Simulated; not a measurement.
# GeSiH5Cl (SMILES [SiH3][GeH2][Cl]) at 6 levels

Aim: a comparison of 6 runs (B2PLYP/def2-SVP, B3LYP/def2-SVP, BHLYP/def2-SVP, BLYP/def2-SVP, PBE/def2-SVP, wB97M-V/def2-SVP) of GeSiH5Cl. 

Program for the calculation: unnamed code.

57 further runs of the same task are left out: 57 set aside as unsound or not needed.

## (1) The molecule

GeSiH5Cl: 8 atoms, total charge 0, spin state singlet. As SMILES, `[SiH3][GeH2][Cl]`. The Ge2–H7 distance was set to 2.306 Å, away from the relaxed value. At this shape a bond of the SMILES string is far longer than usual.

Bond lengths: Si1–Ge2 2.380 Å, Ge2–Cl3 2.169 Å, Si1–H4 1.487 Å, Si1–H5 1.484 Å, Si1–H6 1.484 Å, Ge2–H8 1.537 Å. Angles: Si1–Ge2–Cl3 106.5°, Si1–Ge2–H8 114.0°, Cl3–Ge2–H8 106.1°, Ge2–Si1–H4 109.5°, Ge2–Si1–H5 108.9°, Ge2–Si1–H6 108.9°, H4–Si1–H5 109.7°, H4–Si1–H6 109.7°, H5–Si1–H6 110.1°. A long bond or contact: Ge2–H7 2.306 Å.

## (2) The energy at B2PLYP/def2-SVP (run 1)

in.yaml

```yaml
crystal:
  periodic: [false, false, false]
  atoms:
    - {symbol: Si, position_ang: [-1.346022, 0.953906, 0.282326]}
    - {symbol: Ge, position_ang: [0.255878, -0.755394, 0.703226]}
    - {symbol: Cl, position_ang: [1.480678, -0.057094, 2.351026]}
    - {symbol: H, position_ang: [-2.227322, 0.542806, -0.842474]}
    - {symbol: H, position_ang: [-0.632222, 2.205306, -0.074074]}
    - {symbol: H, position_ang: [-2.160922, 1.162206, 1.505026]}
    - {symbol: H, position_ang: [1.703100, -1.135200, -1.051200]}
    - {symbol: H, position_ang: [-0.357822, -2.087294, 1.164026]}
basis:
  gaussian:
    orbitals: def2-SVP
hamiltonian:
  xc: {name: B2PLYP}
correlation:
  frozen_orbitals: {Cl: 5, Ge: 9, H: 0, Si: 5}
accuracy: high
output: {orbitals: {seedname: orbitals}}
```

On the command line:

```console
$ dft run in.yaml --threads 1 --pin off --max-ram 3480MiB --events-out events.jsonl --progress --plain --runs-dir runs
```

Log:

```text
Warning: RAYON_NUM_THREADS=1 ignored (pool sized by the plan → 1); use --threads N
Functional definition: B2PLYP
  name "B2PLYP"
  parameter a = 0.53
  parameter c = 0.27
  exchange = (1 - a)*b88_x + a*exact_x
  correlation = (1 - c)*lyp_c + c*(mp2_os + mp2_ss)
1901 factors; integrals over basis functions are off by at most 1.1e-8 eV
mean field evaluation 1: about -76962.4417 eV, gradient 1.5e1 eV
mean field evaluation 2: about -76962.4635 eV, gradient 1.5e1 eV
mean field evaluation 4: about -76963.0971 eV, gradient 1.2e0 eV
mean field evaluation 8: about -76963.1010 eV, gradient 1.4e-2 eV
mean field evaluation 16: about -76963.1010 eV, gradient 2.5e-6 eV
mean field -76963.10100557 eV, -2828.3417944914 hartree, gradient 1.6e-8 eV, S^2 0.000000; 0 other end points of the search recorded, 0 dependent functions left out
19 core orbitals not correlated: weight in the atoms' cores, before any rotation towards them, 1.000 or more for the frozen orbitals, at most 0.000 for the correlated occupied ones
reference -76963.10103338 eV, -2828.3417955130 hartree; 15, 15 occupied and 59, 59 virtual orbitals, 1901 factors
second order -15.82374124 eV of doubles, -0.00000000 eV of singles
Total energy: -76967.37344351 eV, -2828.4988036895 hartree
```

It took 5.1 s on 1 thread of AMD EPYC 9R45 (Zen 5), shared host; peak memory 0.35 GiB.

## (3) A single-point energy at B3LYP/def2-SVP (run 2)

input.yaml

```yaml
crystal:
  periodic: [false, false, false]
  atoms:
    - {symbol: Si, position_ang: [-1.346022, 0.953906, 0.282326]}
    - {symbol: Ge, position_ang: [0.255878, -0.755394, 0.703226]}
    - {symbol: Cl, position_ang: [1.480678, -0.057094, 2.351026]}
    - {symbol: H, position_ang: [-2.227322, 0.542806, -0.842474]}
    - {symbol: H, position_ang: [-0.632222, 2.205306, -0.074074]}
    - {symbol: H, position_ang: [-2.160922, 1.162206, 1.505026]}
    - {symbol: H, position_ang: [1.703100, -1.135200, -1.051200]}
    - {symbol: H, position_ang: [-0.357822, -2.087294, 1.164026]}
basis:
  gaussian: {orbitals: def2-SVP}
hamiltonian: {xc: {name: B3LYP}}
accuracy: high
output: {orbitals: {seedname: orbitals}}
```

On the command line:

```console
$ dft run input.yaml --threads 1 --pin off --max-ram 3480MiB --events-out events.jsonl --progress --plain --runs-dir runs
```

Log:

```text
Warning: RAYON_NUM_THREADS=1 ignored (pool sized by the plan → 1); use --threads N
Functional definition: B3LYP
  name "B3LYP"
  parameter a0 = 0.2
  parameter ax = 0.72
  parameter ac = 0.81
  exchange = (1 - a0 - ax)*slater_x + ax*b88_x + a0*exact_x
  correlation = (1 - ac)*vwn_rpa_c + ac*lyp_c
1901 factors; integrals over basis functions are off by at most 1.1e-8 eV
mean field evaluation 1: about -76986.9422 eV, gradient 2.0e1 eV
mean field evaluation 2: about -76986.5724 eV, gradient 2.5e1 eV
mean field evaluation 4: about -76987.7367 eV, gradient 9.3e-1 eV
mean field evaluation 8: about -76987.8220 eV, gradient 1.1e-1 eV
mean field evaluation 16: about -76987.8221 eV, gradient 2.4e-5 eV
mean field -76987.82207726 eV, -2829.2502771192 hartree, gradient 5.0e-8 eV, S^2 0.000000; 0 other end points of the search recorded, 0 dependent functions left out
reference -76987.82212067 eV, -2829.2502787147 hartree; 34, 34 occupied and 59, 59 virtual orbitals, 1901 factors
Total energy: -76987.82212067 eV, -2829.2502787147 hartree
```

Wall time 3.9 s (1 thread of AMD EPYC 9R45 (Zen 5), shared host); peak memory 0.35 GiB.

Runs 3 to 4 aren't shown in full; the table further down has their settings and results.

## (4) A single-point energy at PBE/def2-SVP (run 5)

job.yaml

```yaml
crystal:
  periodic: [false, false, false]
  atoms:
    - {symbol: Si, position_ang: [-1.346022, 0.953906, 0.282326]}
    - {symbol: Ge, position_ang: [0.255878, -0.755394, 0.703226]}
    - {symbol: Cl, position_ang: [1.480678, -0.057094, 2.351026]}
    - {symbol: H, position_ang: [-2.227322, 0.542806, -0.842474]}
    - {symbol: H, position_ang: [-0.632222, 2.205306, -0.074074]}
    - {symbol: H, position_ang: [-2.160922, 1.162206, 1.505026]}
    - {symbol: H, position_ang: [1.703100, -1.135200, -1.051200]}
    - {symbol: H, position_ang: [-0.357822, -2.087294, 1.164026]}
basis:
  gaussian: {orbitals: def2-SVP}
magnetization: {spin_polarized: false}
hamiltonian: {xc: {name: PBE}}
accuracy: high
output: {orbitals: {seedname: orbitals}}
```

On the command line:

```console
$ dft run job.yaml --threads 1 --pin off --max-ram 3480MiB --events-out events.jsonl --progress --plain --runs-dir runs
```

Log:

```text
Warning: RAYON_NUM_THREADS=1 ignored (pool sized by the plan → 1); use --threads N
Functional definition: PBE
  name "PBE"
  parameter kappa = 0.804
  parameter beta = 0.06672455060314922
  exchange = pbe_x(kappa = kappa, mu = beta*pi^2/3)
  correlation = pbe_c(beta = beta)
1901 factors; integrals over basis functions are off by at most 1.1e-8 eV
mean field evaluation 1: about -76966.2814 eV, gradient 2.4e1 eV
mean field evaluation 2: about -76965.4790 eV, gradient 3.3e1 eV
mean field evaluation 4: about -76967.3913 eV, gradient 3.0e0 eV
mean field evaluation 8: about -76967.4452 eV, gradient 4.1e-2 eV
mean field evaluation 16: about -76967.4452 eV, gradient 1.9e-6 eV
mean field -76967.44523162 eV, -2828.5014418537 hartree, gradient 7.2e-8 eV, S^2 0.000000; 0 other end points of the search recorded, 0 dependent functions left out
reference -76967.44523512 eV, -2828.5014419826 hartree; 34, 34 occupied and 59, 59 virtual orbitals, 1901 factors
Total energy: -76967.44523512 eV, -2828.5014419826 hartree
```

Wall time 2.9 s (1 thread of AMD EPYC 9R45 (Zen 5), shared host); peak memory 0.24 GiB.

## (5) The energy at wB97M-V/def2-SVP (run 6)

run.yaml

```yaml
crystal:
  periodic: [false, false, false]
  atoms:
    - symbol: Si
      position_ang: [-1.346022, 0.953906, 0.282326]
    - symbol: Ge
      position_ang: [0.255878, -0.755394, 0.703226]
    - symbol: Cl
      position_ang: [1.480678, -0.057094, 2.351026]
    - symbol: H
      position_ang: [-2.227322, 0.542806, -0.842474]
    - symbol: H
      position_ang: [-0.632222, 2.205306, -0.074074]
    - symbol: H
      position_ang: [-2.160922, 1.162206, 1.505026]
    - symbol: H
      position_ang: [1.703100, -1.135200, -1.051200]
    - symbol: H
      position_ang: [-0.357822, -2.087294, 1.164026]
basis:
  gaussian:
    orbitals: def2-SVP
hamiltonian:
  xc: {name: wB97M-V}
accuracy: high
output: {orbitals: {seedname: orbitals}}
```

On the command line:

```console
$ dft run run.yaml --threads 1 --pin off --max-ram 3480MiB --events-out events.jsonl --progress --plain --runs-dir runs
```

Log (excerpt; [...] marks lines left out):

```text
Warning: RAYON_NUM_THREADS=1 ignored (pool sized by the plan → 1); use --threads N
Functional definition: wB97M-V
  name "wB97M-V"
[...]
  gx(w, u) = 1 - cx + cx01*u + cx10*w
  gss(w, u) = css00 + css04*u^4 + css10*w + css20*w^2 + css43*w^4*u^3
  gos(w, u) = cos00 + cos10*w + (cos20 + cos21*u)*w^2 + (cos60 + cos61*u)*w^6
[...]
      + integral(e_c_pw_mod_opposite_spin*gos(b97_w_opposite, b97_u_opposite)) + vv10(b, c)
1901 factors; integrals over basis functions are off by at most 1.1e-8 eV
395 factors; integrals over basis functions are off by at most 2.0e-9 eV
[...]
mean field -76980.53893542 eV, -2828.9826265934 hartree, gradient 6.4e-8 eV, S^2 0.000000; 0 other end points of the search recorded, 0 dependent functions left out
reference -76980.53894008 eV, -2828.9826267644 hartree; 34, 34 occupied and 59, 59 virtual orbitals, 1901 factors
Total energy: -76980.53894008 eV, -2828.9826267644 hartree
```

Run time: 29 s. Hardware: 1 thread of AMD EPYC 9R45 (Zen 5), shared host; peak memory 0.66 GiB.

## (6) The series

| run | level | frozen core orbitals | energy (Eh) | HOMO energy (eV) | LUMO energy (eV) | HOMO–LUMO gap (eV) | wall time |
| --- | --- | --- | --- | --- | --- | --- | --- |
| 1 | B2PLYP/def2-SVP | 19 | -2828.498804 | -8.47 | -0.94 | 7.52 | 5.1 s |
| 2 | B3LYP/def2-SVP | – | -2829.250279 | -7.38 | -2.35 | 5.03 | 3.9 s |
| 3 | BHLYP/def2-SVP | – | -2829.135695 | -8.54 | -1.24 | 7.29 | 4.5 s |
| 4 | BLYP/def2-SVP | – | -2829.199535 | -6.34 | -2.79 | 3.55 | 2.9 s |
| 5 | PBE/def2-SVP | – | -2828.501442 | -6.53 | -2.91 | 3.62 | 2.9 s |
| 6 | wB97M-V/def2-SVP | – | -2828.982627 | -9.51 | -0.26 | 9.25 | 29 s |

## (7) What came out

```
            quantity           value
 run 6: total energy  -2828.98263 Eh
  run 6: HOMO energy        -9.51 eV
  run 6: LUMO energy        -0.26 eV
run 6: HOMO–LUMO gap         9.25 eV
```

What this shows: The HOMO–LUMO gap runs from 3.55 eV (BLYP/def2-SVP) to 9.25 eV (wB97M-V/def2-SVP). Totals of different functionals can't be ranked against each other. All runs together took 49 s, the longest 29 s.
